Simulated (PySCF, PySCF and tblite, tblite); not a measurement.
# C₅H₁₁NSe: a path driven as rotation about a bond, and NMR exchange

How fast is rotation about a bond in C₅H₁₁NSe (`CCN(C)C(C)=[Se]`), and when do the exchanging lines merge?

Programs: PySCF 2.14.0 with density-fitted response routines of our own, and tblite 0.8.0. All values are computed, except where a source is named. Atoms count from 0 throughout.

## 1. The starting structure

18 atoms, charge 0, multiplicity 1; geometry from: force field or distance geometry start.

Bonds of the start (Å): C0–C1 1.50, C0–H7 1.13, C0–H8 1.09, C0–H9 1.13, C1–H10 1.14, C1–H11 1.11, C1–N2 1.46, C3–H12 1.08, C3–H13 1.11, C3–H14 1.14, C4–C5 1.46, C4–Se6 1.83, C5–H15 1.11, C5–H16 1.11, C5–H17 1.11, N2–C3 1.45, N2–C4 1.39.

## 2. GFN2-xTB relaxation, start minimum

What the job is given:

```
{"job": {"xc": "GFN2-xTB", "basis": "xTB", "kind": "relax"}, "charge": 0, "multiplicity": 1}
C     -1.879500    -1.140500     0.222700
C     -1.473400     0.244400    -0.169100
N     -0.033100     0.456300    -0.225300
C      0.391200     1.847200    -0.259300
C      0.943000    -0.532200    -0.314300
C      2.171800    -0.642000     0.473100
Se     0.965700    -1.923800    -1.500700
H     -3.008200    -1.111600     0.256700
H     -1.552700    -1.894500    -0.487600
H     -1.620500    -1.402400     1.289500
H     -1.844900     0.502600    -1.212600
H     -1.907600     0.993100     0.520000
H      0.866600     2.053800    -1.205300
H      0.998200     2.119900     0.633100
H     -0.530900     2.508600    -0.161900
H      1.994000    -1.424700     1.240200
H      3.073100    -0.942900    -0.106600
H      2.438300     0.295100     0.995700
```

Launch:

```
$ OMP_NUM_THREADS=1 python ens_run.py task.json out
```

This one command runs the whole study; its stages follow in the order run.

Log:

```text
step      E/eV     max force
  0    -608.91483    2.264
  1    -609.18794    1.000
  2    -609.26797    0.901
  3    -609.37936    0.613
  4    -609.41733    0.439
  5    -609.44274    0.351
  6    -609.46586    0.322
  7    -609.48727    0.323
  8    -609.50026    0.253
  9    -609.50947    0.269
 10    -609.51829    0.261
 11    -609.52867    0.240
 12    -609.53874    0.272
 13    -609.54757    0.222
 14    -609.55643    0.332
 15    -609.56543    0.303
 16    -609.57285    0.202
 17    -609.57907    0.164
 18    -609.58569    0.259
 19    -609.59442    0.360
 20    -609.60561    0.328
 21    -609.61765    0.293
 22    -609.62881    0.262
 23    -609.64003    0.301
 24    -609.65243    0.347
 25    -609.66456    0.259
 26    -609.67634    0.308
 27    -609.68946    0.301
 28    -609.70605    0.430
 29    -609.72830    0.507
 30    -609.75451    0.450
 31    -609.77875    0.374
 32    -609.75986    0.769
 33    -609.81126    0.404
 34    -609.82369    0.279
 35    -609.85773    0.306
 36    -609.86538    0.333
 37    -609.88276    0.246
 38    -609.88968    0.188
 39    -609.89709    0.185
 40    -609.90183    0.188
 41    -609.90648    0.200
 42    -609.91039    0.166
 43    -609.91462    0.156
 44    -609.91917    0.145
 45    -609.92169    0.118
 46    -609.92431    0.128
 47    -609.92700    0.129
 48    -609.92961    0.104
 49    -609.93194    0.106
 50    -609.93420    0.112
 51    -609.93681    0.113
 52    -609.93989    0.125
 53    -609.94300    0.105
 54    -609.94532    0.126
 55    -609.94646    0.132
 56    -609.94827    0.106
 57    -609.94996    0.092
 58    -609.95211    0.100
 59    -609.95411    0.104
 60    -609.95591    0.113
 61    -609.95759    0.139
 62    -609.96018    0.162
 63    -609.96346    0.161
 64    -609.96810    0.139
 65    -609.97223    0.135
 66    -609.97596    0.194
 67    -609.97960    0.270
 68    -609.98495    0.255
 69    -609.99319    0.243
 70    -609.99935    0.252
 71    -610.00533    0.245
 72    -610.01250    0.207
 73    -610.01712    0.360
 74    -610.02371    0.334
 75    -610.02907    0.167
 76    -610.03230    0.121
 77    -610.03480    0.129
 78    -610.03706    0.152
 79    -610.03893    0.110
 80    -610.04076    0.099
 81    -610.04200    0.088
 82    -610.04401    0.078
 83    -610.04568    0.079
 84    -610.04743    0.086
 85    -610.04887    0.102
 86    -610.05022    0.111
 87    -610.05146    0.107
 88    -610.05265    0.118
 89    -610.05399    0.081
 90    -610.05579    0.096
 91    -610.05693    0.113
 92    -610.05862    0.102
 93    -610.06011    0.096
 94    -610.06161    0.100
 95    -610.06301    0.123
 96    -610.06428    0.078
 97    -610.06590    0.083
 98    -610.06689    0.084
 99    -610.06867    0.119
100    -610.06993    0.091
101    -610.07074    0.073
102    -610.07119    0.052
103    -610.07170    0.064
104    -610.07236    0.089
105    -610.07313    0.083
106    -610.07385    0.069
107    -610.07451    0.077
108    -610.07514    0.072
109    -610.07573    0.066
110    -610.07620    0.052
111    -610.07656    0.056
112    -610.07689    0.051
113    -610.07736    0.052
114    -610.07798    0.058
115    -610.07888    0.069
116    -610.08008    0.085
117    -610.08163    0.110
118    -610.08351    0.125
119    -610.08610    0.135
120    -610.08944    0.174
121    -610.09140    0.236
122    -610.09368    0.326
123    -610.09897    0.154
124    -610.10219    0.086
125    -610.10786    0.204
126    -610.11219    0.240
127    -610.11775    0.134
128    -610.12042    0.206
129    -610.12351    0.097
130    -610.12515    0.079
131    -610.12626    0.088
132    -610.12742    0.073
133    -610.12801    0.069
134    -610.12854    0.052
135    -610.12909    0.052
136    -610.12965    0.050
137    -610.13000    0.036
138    -610.13017    0.026
139    -610.13028    0.024
140    -610.13039    0.028
141    -610.13046    0.025
142    -610.13050    0.016
143    -610.13056    0.015
144    -610.13062    0.017
145    -610.13068    0.012
146    -610.13073    0.013
147    -610.13077    0.014
148    -610.13080    0.010
149    -610.13081    0.007
150    -610.13082    0.006
151    -610.13083    0.005
152    -610.13084    0.005
153    -610.13084    0.005
154    -610.13085    0.006
155    -610.13085    0.006
156    -610.13086    0.006
157    -610.13087    0.006
158    -610.13087    0.007
159    -610.13088    0.008
160    -610.13090    0.008
161    -610.13091    0.009
162    -610.13092    0.009
163    -610.13094    0.007
164    -610.13095    0.007
165    -610.13097    0.007
166    -610.13098    0.009
167    -610.13099    0.011
168    -610.13101    0.010
169    -610.13102    0.007
170    -610.13103    0.007
171    -610.13104    0.006
172    -610.13104    0.006
173    -610.13105    0.005
174    -610.13106    0.006
175    -610.13106    0.006
176    -610.13107    0.008
177    -610.13108    0.008
178    -610.13109    0.008
179    -610.13110    0.009
180    -610.13113    0.011
181    -610.13115    0.014
182    -610.13118    0.017
183    -610.13123    0.021
184    -610.13127    0.021
185    -610.13131    0.016
186    -610.13135    0.012
187    -610.13137    0.012
188    -610.13140    0.012
189    -610.13142    0.012
190    -610.13143    0.016
191    -610.13145    0.009
192    -610.13146    0.007
193    -610.13147    0.007
194    -610.13148    0.007
195    -610.13148    0.004
196    -610.13148    0.004
197    -610.13149    0.004
198    -610.13149    0.003
199    -610.13149    0.003
```

Relaxing gained 1.217 eV and moved the atoms by 0.98 Å on average (rms).

## 3. Relaxed scan, rotation

What the job is given:

```
{"job": {"xc": "GFN2-xTB", "basis": "xTB", "coordinate": [["t", [5, 4, 2, 1], 0.25], ["t", [5, 4, 2, 3], 0.25], ["t", [6, 4, 2, 1], 0.25], ["t", [6, 4, 2, 3], 0.25]], "kind": "drive"}, "charge": 0, "multiplicity": 1}
C     -2.152864    -0.704013     0.345269
C     -1.329157     0.046193    -0.694969
N      0.035283     0.246307    -0.249930
C      0.281661     1.392937     0.594835
C      1.001552    -0.624721    -0.533971
C      2.373351    -0.334177    -0.021063
Se     0.731167    -2.127740    -1.496865
H     -3.169238    -0.834450    -0.014187
H     -1.717872    -1.685460     0.516999
H     -2.180932    -0.161792     1.288217
H     -1.304389    -0.530368    -1.622125
H     -1.769365     1.024125    -0.905460
H      0.980510     2.086240     0.120143
H      0.696502     1.092583     1.559186
H     -0.655590     1.914618     0.771174
H      2.390989    -0.351306     1.069446
H      3.062812    -1.089234    -0.387888
H      2.716823     0.646575    -0.350467
```

Log:

```text
point  coordinate     E/eV
  0     12.500     -610.08971
  1     27.000     -609.98495
  2     41.300     -609.80923
  3     56.000     -609.57449
  4     71.300     -609.32400
  5     87.500     -609.13955
  6    105.000     -609.21362
  7    120.400     -609.49075
  8    135.000     -609.71958
  9    149.700     -609.90554
 10    164.000     -610.04691
 11    178.300     -610.08736
```

The highest point is number 5, 21.9 kcal/mol above the first.

## 4. Nudged elastic band, leg 1

The job, as its differences from that of step 3:

```diff
@@ -1,2 +1,2 @@
-{"job": {"xc": "GFN2-xTB", "basis": "xTB", "coordinate": [["t", [5, 4, 2, 1], 0.25], ["t", [5, 4, 2, 3], 0.25], ["t", [6, 4, 2, 1], 0.25], ["t", [6, 4, 2, 3], 0.25]], "kind": "drive"}, "charge": 0, "multiplicity": 1}
+{"job": {"xc": "GFN2-xTB", "basis": "xTB", "kind": "neb"}, "charge": 0, "multiplicity": 1}
 C     -2.152864    -0.704013     0.345269
```

Log:

```text
image   E - E0 / eV
  0       0.0000
  1       0.1758
  2       0.6619
  3       1.0060
  4       0.3764
  5       0.0719
  6       0.0251
```

The highest point is number 3, 23.2 kcal/mol above the first.

## 5. Saddle search, leg 1

What the job is given:

```
{"job": {"xc": "GFN2-xTB", "basis": "xTB", "kind": "saddle"}, "charge": 0, "multiplicity": 1}
C     -1.650645    -0.706525     0.834319
C     -1.253089    -0.189416    -0.551546
N     -0.015647     0.555120    -0.681425
C      0.119893     1.755237     0.111299
C      1.171283    -0.146729    -0.914151
C      1.799797    -0.983269     0.151299
Se     1.949138     0.058553    -2.493093
H     -2.654260    -1.121174     0.774391
H     -0.986353    -1.492798     1.183928
H     -1.657912     0.099725     1.563457
H     -1.194154    -1.026169    -1.252557
H     -2.043467     0.484354    -0.903607
H      0.961104     2.330807    -0.276327
H      0.292742     1.561902     1.179735
H     -0.787770     2.348156     0.000341
H      1.079772    -1.327874     0.888059
H      2.327373    -1.829435    -0.283958
H      2.542194    -0.370464     0.669836
```

Log:

```text
step      E/eV     max force
  0    -609.12548   0.0267
  1    -609.13011   0.1217
  2    -609.12757   0.0403
  3    -609.12907   0.0135
  4    -609.13115   0.0923
  5    -609.12996   0.0198
  6    -609.13088   0.0145
  7    -609.13189   0.0342
  8    -609.13124   0.0136
  9    -609.13177   0.0156
 10    -609.13237   0.0181
 11    -609.13297   0.0166
 12    -609.13401   0.0233
 13    -609.13510   0.0266
 14    -609.13596   0.0303
 15    -609.13686   0.0310
 16    -609.13778   0.0252
 17    -609.13928   0.0382
 18    -609.14096   0.0457
 19    -609.14246   0.0522
 20    -609.14419   0.0568
 21    -609.14616   0.0421
 22    -609.14859   0.0731
 23    -609.15129   0.0879
 24    -609.15435   0.0721
 25    -609.15740   0.1469
 26    -609.15565   0.0415
 27    -609.15757   0.0512
 28    -609.15958   0.0527
 29    -609.16088   0.0711
 30    -609.16271   0.0354
 31    -609.16441   0.0488
 32    -609.16553   0.0871
 33    -609.16652   0.0850
 34    -609.16714   0.0345
 35    -609.16732   0.0818
 36    -609.16753   0.0285
 37    -609.16762   0.0128
 38    -609.16764   0.0050
 39    -609.16765   0.0014
lowest wavenumbers (cm-1): -120.2 75.3 151.6 177.1 184.3 200.3
```

Point group C1; 1 imaginary mode, 120i cm⁻¹, carried by C5, C3, C0, Se6. Steps downhill from it reached both ends.

## 6. Saddle search, other pyramid

What the job is given:

```
{"job": {"xc": "GFN2-xTB", "basis": "xTB", "kind": "saddle"}, "charge": 0, "multiplicity": 1}
C      0.128227     2.723085    -2.116908
C      0.143230     2.023685    -0.755064
N     -0.022699     0.580495    -0.746540
C     -1.212176     0.071662    -1.394502
C      1.132004    -0.188571    -0.956989
C      1.719511    -0.998355     0.150351
Se     1.843512    -0.167936    -2.576075
H      0.231545     3.794445    -1.963765
H      0.945303     2.390986    -2.751670
H     -0.811371     2.542758    -2.633427
H      1.083635     2.236794    -0.239328
H     -0.671185     2.429642    -0.144727
H     -1.323551    -0.979920    -1.129444
H     -1.199118     0.156226    -2.490110
H     -2.071169     0.620137    -1.009623
H      1.179404    -1.944154     0.234704
H      2.761444    -1.228815    -0.058960
H      1.640478    -0.478744     1.104146
```

Log:

```text
step      E/eV     max force
  0    -609.11752   0.9499
  1    -609.20510   0.4509
  2    -609.22520   0.3164
  3    -609.23102   0.1948
  4    -609.23159   0.3135
  5    -609.23437   0.0509
  6    -609.23637   0.1671
  7    -609.23576   0.0396
  8    -609.23710   0.0555
  9    -609.23775   0.1020
 10    -609.23758   0.0081
 11    -609.23820   0.0149
 12    -609.23864   0.0334
 13    -609.23897   0.0387
 14    -609.23921   0.0306
 15    -609.23931   0.0175
 16    -609.23934   0.0030
lowest wavenumbers (cm-1): -119.4 96.7 112.6 156.4 180.5 211.0
```

Point group C1; 1 imaginary mode, 119i cm⁻¹, carried by C5, C3, C0, Se6. Steps downhill from it reached both ends.

## 7. Shieldings, start: B3LYP/pcSseg-1

What the job is given:

```
{"job": {"kind": "nmr", "xc": "B3LYP", "basis": "pcSseg-1", "pop": false}, "charge": 0, "multiplicity": 1}
C     -2.152864    -0.704013     0.345269
C     -1.329157     0.046193    -0.694969
N      0.035283     0.246307    -0.249930
C      0.281661     1.392937     0.594835
C      1.001552    -0.624721    -0.533971
C      2.373351    -0.334177    -0.021063
Se     0.731167    -2.127740    -1.496865
H     -3.169238    -0.834450    -0.014187
H     -1.717872    -1.685460     0.516999
H     -2.180932    -0.161792     1.288217
H     -1.304389    -0.530368    -1.622125
H     -1.769365     1.024125    -0.905460
H      0.980510     2.086240     0.120143
H      0.696502     1.092583     1.559186
H     -0.655590     1.914618     0.771174
H      2.390989    -0.351306     1.069446
H      3.062812    -1.089234    -0.387888
H      2.716823     0.646575    -0.350467
```

Log:

```text
coarse grid: 65544 points
cycle   1  E = -2653.1396259228  dE = -2.536e-01  |g| = 7.813e-01  |ddm| = 3.812e+00
cycle   2  E = -2653.0416936943  dE =  9.793e-02  |g| = 8.005e-01  |ddm| = 1.548e+00
cycle   3  E = -2653.1553217592  dE = -1.136e-01  |g| = 4.946e-01  |ddm| = 1.392e+00
cycle   4  E = -2653.2148271317  dE = -5.951e-02  |g| = 7.578e-02  |ddm| = 5.625e-01
cycle   5  E = -2653.2159421160  dE = -1.115e-03  |g| = 2.757e-02  |ddm| = 8.877e-02
cycle   6  E = -2653.2161312906  dE = -1.892e-04  |g| = 7.687e-03  |ddm| = 3.353e-02
cycle   7  E = -2653.2161419146  dE = -1.062e-05  |g| = 3.401e-03  |ddm| = 8.374e-03
cycle   8  E = -2653.2161447999  dE = -2.885e-06  |g| = 4.736e-04  |ddm| = 3.328e-03
final grid: 139200 points
cycle   9  E = -2653.2161705945  dE = -4.005e-08  |g| = 6.257e-04  |ddm| = 2.461e-03
cycle  10  E = -2653.2161704421  dE =  1.524e-07  |g| = 1.030e-03  |ddm| = 1.542e-03
cycle  11  E = -2653.2161706685  dE = -2.264e-07  |g| = 1.683e-04  |ddm| = 1.063e-03
cycle  12  E = -2653.2161706759  dE = -7.410e-09  |g| = 3.238e-05  |ddm| = 1.933e-04
cycle  13  E = -2653.2161706761  dE = -2.365e-10  |g| = 1.008e-05  |ddm| = 4.024e-05
converged SCF energy = -2653.2161706761

GIAO shielding tensors (ppm)
atom      isotropic    diamagn.    paramagn.     s11        s22        s33       span
  0 C      169.984     246.944     -76.961    149.333    178.477    182.141     32.808
  1 C      124.012     246.020    -122.008    101.318    108.490    162.228     60.910
  2 N       83.938     333.379    -249.440    -58.631    141.057    169.389    228.020
  3 C      141.298     247.521    -106.223    119.057    129.281    175.556     56.499
  4 C      -44.869     254.902    -299.772   -222.339    -26.268    113.999    336.339
  5 C      144.802     248.196    -103.395    118.311    139.515    176.579     58.268
  6 Se     851.084    3001.002   -2149.919    171.244    885.072   1496.935   1325.691
  7 H       31.097      28.425       2.671     26.871     27.735     38.683     11.812
  8 H       29.734      30.740      -1.006     24.185     31.301     33.715      9.530
  9 H       30.912      31.221      -0.309     26.550     30.061     36.125      9.575
 10 H       26.051      30.809      -4.758     20.911     27.591     29.651      8.740
 11 H       28.938      31.728      -2.790     24.334     28.698     33.781      9.447
 12 H       28.341      31.073      -2.733     24.282     26.634     34.107      9.825
 13 H       28.588      32.137      -3.549     24.920     26.945     33.900      8.981
 14 H       28.735      31.709      -2.974     23.793     28.624     33.787      9.994
 15 H       29.322      30.525      -1.203     25.304     28.537     34.125      8.820
 16 H       28.317      29.095      -0.778     22.561     30.682     31.706      9.145
 17 H       29.222      30.023      -0.800     24.685     28.728     34.255      9.569
```

Run time: 26 s. Hardware: 1 thread of Arm Neoverse V2, shared host; peak memory 1 GiB.

This run: HOMO -5.04 eV, LUMO -0.85 eV; dipole 5.10 D.

(Continued in part 2 of 3.)
